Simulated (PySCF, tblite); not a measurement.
**C₅H₁₁BNP: geometry, infrared bands and NMR shifts**

Aim: predict the infrared bands and NMR shifts of C₅H₁₁BNP (`C=C[P+](C)(C)[BH2-]C#N`).

Programs: tblite 0.8.0 and PySCF 2.14.0, with density-fitted response routines of our own. Each step states its level of theory. These are calculated values for one molecule in the gas phase, unless marked as measured. Atoms are numbered from 0 throughout.

### Step 1. The starting structure

19 atoms, charge 0, multiplicity 1; geometry from: force field or distance geometry start.

Bonds of the start (Å): C0–C1 1.33, C1–P2 1.76, P2–C3 1.84, P2–C4 1.82, P2–B5 1.89, B5–C6 1.55, C6–N7 1.16, C0–H8 1.09, C0–H9 1.09, C1–H10 1.08, C3–H11 1.09, C3–H12 1.11, C3–H13 1.13, C4–H14 1.10, C4–H15 1.11, C4–H16 1.11, B5–H17 1.20, B5–H18 1.19.

### Step 2. Relaxing the molecule with GFN2-xTB

What the job is given:

```
{"job": {"kind": "relax", "xc": "GFN2-xTB", "basis": "xTB"}, "charge": 0, "multiplicity": 1}
C      2.138200    -1.279900    -0.460400
C      1.574100    -0.075800    -0.406700
P     -0.054600     0.249800     0.189400
C     -0.677100     1.669200    -0.802200
C      0.084200     0.810300     1.914000
B     -1.239400    -1.217000     0.072500
C     -1.841800    -1.263800    -1.351100
N     -2.301000    -1.311400    -2.410200
H      1.645200    -2.200500    -0.159900
H      3.159300    -1.347400    -0.839300
H      2.172000     0.767600    -0.728900
H     -1.731800     1.887400    -0.629200
H      0.025000     2.497200    -0.563200
H     -0.502300     1.403800    -1.881700
H      1.011100     0.369600     2.312000
H     -0.757600     0.395500     2.511200
H      0.150700     1.918500     1.984400
H     -2.131600    -1.017900     0.857000
H     -0.732300    -2.246000     0.385000
```

Launch:

```bash
OMP_NUM_THREADS=1 python probes_run.py task.json out
```

One launch serves the whole session: the jobs run in the order shown.

Log:

```text
step      E/eV     max force
  0    -623.28994    2.019
  1    -623.41165    1.959
  2    -623.39413    3.965
  3    -623.50207    0.475
  4    -623.52717    0.521
  5    -623.55235    0.785
  6    -623.56188    0.270
  7    -623.56753    0.237
  8    -623.57430    0.391
  9    -623.57923    0.351
 10    -623.58325    0.142
 11    -623.58579    0.164
 12    -623.58773    0.192
 13    -623.58963    0.171
 14    -623.59172    0.116
 15    -623.59397    0.140
 16    -623.59606    0.160
 17    -623.59787    0.122
 18    -623.59960    0.098
 19    -623.60133    0.124
 20    -623.60310    0.152
 21    -623.60488    0.102
 22    -623.60660    0.110
 23    -623.60824    0.113
 24    -623.60988    0.161
 25    -623.61147    0.142
 26    -623.61311    0.105
 27    -623.61513    0.136
 28    -623.61788    0.221
 29    -623.62141    0.272
 30    -623.62530    0.250
 31    -623.62919    0.137
 32    -623.63264    0.190
 33    -623.63571    0.213
 34    -623.63912    0.200
 35    -623.64236    0.119
 36    -623.64484    0.146
 37    -623.64584    0.342
 38    -623.64847    0.175
 39    -623.65034    0.098
 40    -623.65390    0.089
 41    -623.65566    0.117
 42    -623.65760    0.111
 43    -623.65879    0.242
 44    -623.66065    0.142
 45    -623.66351    0.132
 46    -623.67084    0.179
 47    -623.67341    0.126
 48    -623.67541    0.096
 49    -623.67651    0.095
 50    -623.67811    0.080
 51    -623.67934    0.070
 52    -623.68018    0.078
 53    -623.68084    0.067
 54    -623.68160    0.068
 55    -623.68249    0.107
 56    -623.68315    0.089
 57    -623.68372    0.053
 58    -623.68432    0.054
 59    -623.68511    0.080
 60    -623.68611    0.116
 61    -623.68725    0.104
 62    -623.68849    0.080
 63    -623.68987    0.090
 64    -623.69136    0.105
 65    -623.69266    0.170
 66    -623.69352    0.099
 67    -623.69400    0.059
 68    -623.69433    0.036
 69    -623.69465    0.047
 70    -623.69499    0.050
 71    -623.69526    0.048
 72    -623.69551    0.047
 73    -623.69580    0.039
 74    -623.69615    0.048
 75    -623.69650    0.040
 76    -623.69680    0.041
 77    -623.69707    0.043
 78    -623.69737    0.060
 79    -623.69769    0.055
 80    -623.69802    0.043
 81    -623.69832    0.046
 82    -623.69863    0.046
 83    -623.69893    0.060
 84    -623.69918    0.033
 85    -623.69937    0.031
 86    -623.69954    0.070
 87    -623.69974    0.039
 88    -623.70003    0.037
 89    -623.70039    0.033
 90    -623.70062    0.036
 91    -623.70094    0.036
 92    -623.70124    0.040
 93    -623.70154    0.038
 94    -623.70181    0.041
 95    -623.70214    0.044
 96    -623.70262    0.054
 97    -623.70331    0.063
 98    -623.70407    0.055
 99    -623.70462    0.046
100    -623.70490    0.086
101    -623.70509    0.054
102    -623.70529    0.045
103    -623.70568    0.049
104    -623.70589    0.040
105    -623.70624    0.043
106    -623.70659    0.053
107    -623.70697    0.034
108    -623.70722    0.037
109    -623.70733    0.023
110    -623.70741    0.023
111    -623.70752    0.020
112    -623.70765    0.038
113    -623.70776    0.029
114    -623.70785    0.029
115    -623.70791    0.019
116    -623.70796    0.017
117    -623.70803    0.020
118    -623.70812    0.021
119    -623.70820    0.024
120    -623.70830    0.028
121    -623.70842    0.039
122    -623.70860    0.049
123    -623.70886    0.052
124    -623.70917    0.045
125    -623.70947    0.038
126    -623.70978    0.051
127    -623.71012    0.057
128    -623.71042    0.047
129    -623.71072    0.080
130    -623.71108    0.048
131    -623.71153    0.037
132    -623.71179    0.033
133    -623.71207    0.027
134    -623.71219    0.022
135    -623.71230    0.021
136    -623.71238    0.017
137    -623.71245    0.019
138    -623.71251    0.020
139    -623.71258    0.016
140    -623.71265    0.019
141    -623.71270    0.015
142    -623.71274    0.010
143    -623.71276    0.011
144    -623.71278    0.013
145    -623.71281    0.016
146    -623.71285    0.024
147    -623.71291    0.025
148    -623.71300    0.031
149    -623.71307    0.020
150    -623.71312    0.021
151    -623.71316    0.018
152    -623.71319    0.009
```

Relaxation path: (not every step is listed) (the energy doesn't fall at every step)

```csv
step,energy from step 0 (eV),largest force (eV/Å)
0,0.0000,2.0188
1,-0.1217,1.9586
2,-0.1042,3.9652
3,-0.2121,0.4746
4,-0.2372,0.5209
5,-0.2624,0.7848
6,-0.2719,0.2696
7,-0.2776,0.2374
8,-0.2844,0.3914
21,-0.3149,0.1023
34,-0.3492,0.1997
47,-0.3835,0.1258
60,-0.3962,0.1157
73,-0.4059,0.0389
86,-0.4096,0.0700
99,-0.4147,0.0464
112,-0.4177,0.0381
125,-0.4195,0.0379
138,-0.4226,0.0196
147,-0.4230,0.0247
148,-0.4231,0.0305
149,-0.4231,0.0195
150,-0.4232,0.0207
151,-0.4232,0.0182
152,-0.4233,0.0094
```

Distances of close pairs at the start and the end, largest changes first:

```csv
bond,before (Å),after (Å),change (Å)
C1–P2,1.765,1.811,+0.047
C3–H13,1.125,1.089,-0.036
P2–B5,1.889,1.926,+0.036
C4–H15,1.112,1.089,-0.024
C4–H16,1.112,1.089,-0.023
C3–H12,1.112,1.089,-0.023
P2–C4,1.819,1.836,+0.017
C0–H9,1.091,1.079,-0.013
```

The next job starts from the end point, and lists it.

### Step 3. Vibrational analysis with GFN2-xTB

What the job is given:

```
{"job": {"kind": "ir", "xc": "GFN2-xTB", "basis": "xTB"}, "charge": 0, "multiplicity": 1}
C      1.934077    -1.166030    -0.905955
C      1.555577    -0.064247    -0.279494
P     -0.141227     0.182456     0.304274
C     -0.684549     1.616739    -0.697730
C      0.126271     0.927271     1.961025
B     -1.334403    -1.325767     0.207985
C     -1.372483    -1.584875    -1.319425
N     -1.383157    -1.749589    -2.457445
H      1.238218    -1.967555    -1.093470
H      2.941869    -1.306092    -1.263727
H      2.247851     0.749262    -0.090678
H     -1.633636     1.981615    -0.308179
H      0.054114     2.416673    -0.678003
H     -0.833010     1.279708    -1.722479
H      0.584073     0.185552     2.612884
H     -0.839030     1.209551     2.377578
H      0.768529     1.804627     1.901776
H     -2.387891    -0.952618     0.625005
H     -0.850996    -2.227429     0.818597
```

Log:

```text
mode    cm-1     km/mol
  1      46.3      0.66
  2      58.1      1.99
  3      80.5      5.09
  4     138.6      0.44
  5     148.1      0.93
  6     167.5      2.73
  7     169.4      0.29
  8     207.4      0.84
  9     216.9      0.15
 10     236.6      0.78
 11     319.6      8.59
 12     349.2      6.17
 13     410.1      0.63
 14     539.9      6.16
 15     569.4      1.03
 16     698.3      2.90
 17     717.2     13.04
 18     745.0     30.72
 19     760.0     26.84
 20     817.8     11.40
 21     829.9     54.25
 22     840.7     11.47
 23     880.3     54.61
 24     913.4      7.72
 25     915.8     97.72
 26     918.8     51.66
 27     987.0     70.94
 28    1001.1     23.82
 29    1006.2      6.67
 30    1164.7     36.28
 31    1233.7      6.02
 32    1312.4      6.18
 33    1317.0      4.18
 34    1387.0      4.60
 35    1421.2      2.72
 36    1431.9      2.25
 37    1433.6      4.00
 38    1442.6      6.42
 39    1662.1      2.14
 40    2343.8    154.92
 41    2429.3    143.57
 42    2442.7    136.12
 43    2994.7      0.84
 44    2997.1      7.19
 45    3004.7     17.40
 46    3007.2      7.34
 47    3012.7     22.04
 48    3014.0      4.75
 49    3016.1      7.96
 50    3089.0     12.80
 51    3120.7     13.51
```

The strongest bands and the atoms that carry them (share of the mass-weighted mode):

```csv
cm⁻¹,km/mol,atoms
830,54.2,"B5 20 %, H18 15 %, H13 11 %, H14 10 %"
880,54.6,"H17 17 %, H18 12 %, H11 11 %, H15 11 %"
916,97.7,"H13 17 %, H12 16 %, H16 14 %, H14 13 %"
919,51.7,"H17 27 %, H18 26 %"
987,70.9,"B5 29 %, H18 24 %, H17 21 %"
2344,154.9,"C6 58 %, N7 41 %"
2429,143.6,H17 91 %
2443,136.1,H18 92 %
```

### Step 4. NMR shieldings: PBE0/pcSseg-1

Same as in step 3 but for these lines:

```diff
@@ -1,2 +1,2 @@
-{"job": {"kind": "ir", "xc": "GFN2-xTB", "basis": "xTB"}, "charge": 0, "multiplicity": 1}
+{"job": {"kind": "nmr", "xc": "PBE0", "basis": "pcSseg-1"}, "charge": 0, "multiplicity": 1}
 C      1.934077    -1.166030    -0.905955
```

Method: GIAO PBE0/pcSseg-1 NMR shielding, non-relativistic, gas phase.

Log:

```text
coarse grid: 16024 points
cycle   1  E = -617.4570765491  dE =  7.835e-01  |g| = 5.302e-01  |ddm| = 3.840e+00
cycle   2  E = -617.4162664502  dE =  4.081e-02  |g| = 7.138e-01  |ddm| = 1.169e+00
cycle   3  E = -617.5216232073  dE = -1.054e-01  |g| = 2.374e-01  |ddm| = 6.574e-01
cycle   4  E = -617.5344970510  dE = -1.287e-02  |g| = 3.569e-02  |ddm| = 1.797e-01
cycle   5  E = -617.5347033836  dE = -2.063e-04  |g| = 1.698e-02  |ddm| = 3.783e-02
cycle   6  E = -617.5347771983  dE = -7.381e-05  |g| = 3.950e-03  |ddm| = 1.733e-02
cycle   7  E = -617.5347811594  dE = -3.961e-06  |g| = 1.007e-03  |ddm| = 4.532e-03
final grid: 149264 points
cycle   8  E = -617.5813621358  dE = -4.305e-05  |g| = 9.039e-03  |ddm| = 3.489e-02
cycle   9  E = -617.5813597858  dE =  2.350e-06  |g| = 9.788e-03  |ddm| = 1.492e-02
cycle  10  E = -617.5813822973  dE = -2.251e-05  |g| = 1.779e-03  |ddm| = 7.855e-03
cycle  11  E = -617.5813830252  dE = -7.279e-07  |g| = 4.480e-04  |ddm| = 1.444e-03
cycle  12  E = -617.5813830623  dE = -3.718e-08  |g| = 1.599e-04  |ddm| = 3.785e-04
cycle  13  E = -617.5813830677  dE = -5.389e-09  |g| = 5.823e-05  |ddm| = 1.645e-04
cycle  14  E = -617.5813830686  dE = -8.777e-10  |g| = 1.110e-05  |ddm| = 6.054e-05
converged SCF energy = -617.5813830686

GIAO shielding tensors (ppm)
atom      isotropic    diamagn.    paramagn.     s11        s22        s33       span
  0 C       38.406     256.306    -217.901    -87.258     31.792    170.684    257.942
  1 C       51.243     265.958    -214.715    -60.249     64.363    149.615    209.864
  2 P      340.322     970.291    -629.969    311.162    341.356    368.448     57.287
  3 C      172.204     255.954     -83.750    162.113    166.669    187.830     25.717
  4 C      172.539     254.312     -81.773    163.024    166.044    188.550     25.526
  5 B      149.681     190.544     -40.864    144.601    148.986    155.455     10.854
  6 C       53.253     262.889    -209.636    -66.720    -63.389    289.867    356.587
  7 N      -68.894     340.085    -408.979   -254.787   -238.506    286.611    541.398
  8 H       24.445      33.275      -8.830     20.685     23.089     29.562      8.876
  9 H       24.975      29.490      -4.515     22.027     24.413     28.484      6.457
 10 H       25.655      34.011      -8.357     24.022     24.123     28.819      4.797
 11 H       30.505      31.892      -1.387     26.354     27.443     37.719     11.365
 12 H       30.513      32.580      -2.067     26.029     28.397     37.113     11.084
 13 H       29.482      33.027      -3.546     24.323     28.359     35.763     11.440
 14 H       30.375      31.008      -0.633     25.688     27.880     37.556     11.869
 15 H       30.450      30.888      -0.438     25.820     28.000     37.529     11.710
 16 H       30.390      31.776      -1.386     25.982     28.117     37.072     11.090
 17 H       30.149      28.999       1.150     26.558     29.566     34.323      7.765
 18 H       30.101      29.469       0.632     26.776     29.164     34.364      7.588
```

Run time: 96 s. Hardware: 1 thread, shared host.

The references, computed at this level on geometries of the same kind, shield at (ppm): 1H TMS 31.72, 13C TMS 186.9, 15N NH3 267.7, 31P H3PO4 318.4, 11B BF3·OEt2 100.1. Their shielding less the atom's gives the shift. The references are single molecules in the gas phase, so shifts against H2O, NH3, PH3, H3PO4 or CFCl3 are not on the usual liquid scales and can be off by tens of ppm. Atoms listed in one row are averaged.

```csv
atoms,environment,σ (ppm),δ (ppm),δ scaled to CDCl3
C0,terminal =CH2 carbon,38.4,148.5,143.0
C1,alkene CH,51.2,135.7,130.5
C6,nitrile carbon,53.3,133.7,128.5
"C3, C4",methyl carbon bonded to P,172.4,14.6,12.3
H8,hydrogen on a terminal =CH2 carbon,24.45,7.27,6.96
H9,hydrogen on a terminal =CH2 carbon,24.97,6.74,6.46
H10,hydrogen on an alkene CH,25.65,6.06,5.82
"H17, H18","hydrogen on a boron bonded to C, P",30.12,1.59,–
"H11, H12, H13, H14, H15, H16",hydrogen on a methyl carbon bonded to P,30.29,1.43,1.45
P2,"phosphorus bonded to 3 C, B",340.3,-21.9,–
B5,"boron bonded to C, P, 2 H",149.7,-49.6,–
N7,nitrile nitrogen,-68.9,336.6,–
```

The scaled column applies a straight-line fit of computed shieldings to shifts measured in CDCl3 (root-mean-square error 0.16 ppm for H, 1.9 ppm for C).

Charges from the same density, by scheme (e):

```csv
atoms,Mulliken,IAO,Hirshfeld,ESP fit
C0,-0.08,-0.24,-0.05,-0.26
C1,-0.39,-0.38,-0.09,-0.35
P2,0.23,1.07,0.40,0.82
"C3, C4",-0.40,-0.63,-0.14,-0.68
B5,-0.06,-0.55,-0.09,-0.35
C6,-0.10,0.05,0.00,0.37
N7,-0.28,-0.29,-0.27,-0.53
```

Mayer bond orders: C0–C1 1.97, C1–P2 0.93, P2–C3 1.01, P2–C4 1.02, P2–B5 0.78, B5–C6 0.86, C6–N7 2.93.

### Step 5. Results

```
                                                               quantity                             value
                              strongest single infrared mode (GFN2-xTB)             2344 cm⁻¹, 155 km/mol
                                           zero-point energy (GFN2-xTB)                     91.4 kcal/mol
13C shifts against TMS (PBE0/pcSseg-1, means over atoms taken as alike)     148.5, 135.7, 133.7, 14.6 ppm
 1H shifts against TMS (PBE0/pcSseg-1, means over atoms taken as alike)  7.27, 6.74, 6.06, 1.59, 1.43 ppm
                               31P shifts against H3PO4 (PBE0/pcSseg-1)                         -21.9 ppm
                            11B shifts against BF3·OEt2 (PBE0/pcSseg-1)                         -49.6 ppm
                                 15N shifts against NH3 (PBE0/pcSseg-1)                         336.6 ppm
```

In words: Over 152 steps the energy fell by 0.423 eV; of the close pairs, C1–P2 changed most, 1.765 to 1.811 Å. No mode is imaginary among the 51: a minimum at this level. The strongest single mode, at 2344 cm⁻¹, moves mainly C6 and N7. GFN2-xTB is a fitted tight-binding method: band positions and strengths are rough. Its intensities can rank the bands wrongly. The most deshielded carbon is C0 (terminal =CH2 carbon), at 148.5 ppm: an sp2 carbon of a C=C bond. At PBE0/pcSseg-1: The widest tensor belongs to N7: span 541 ppm, with a paramagnetic part of -409 ppm.
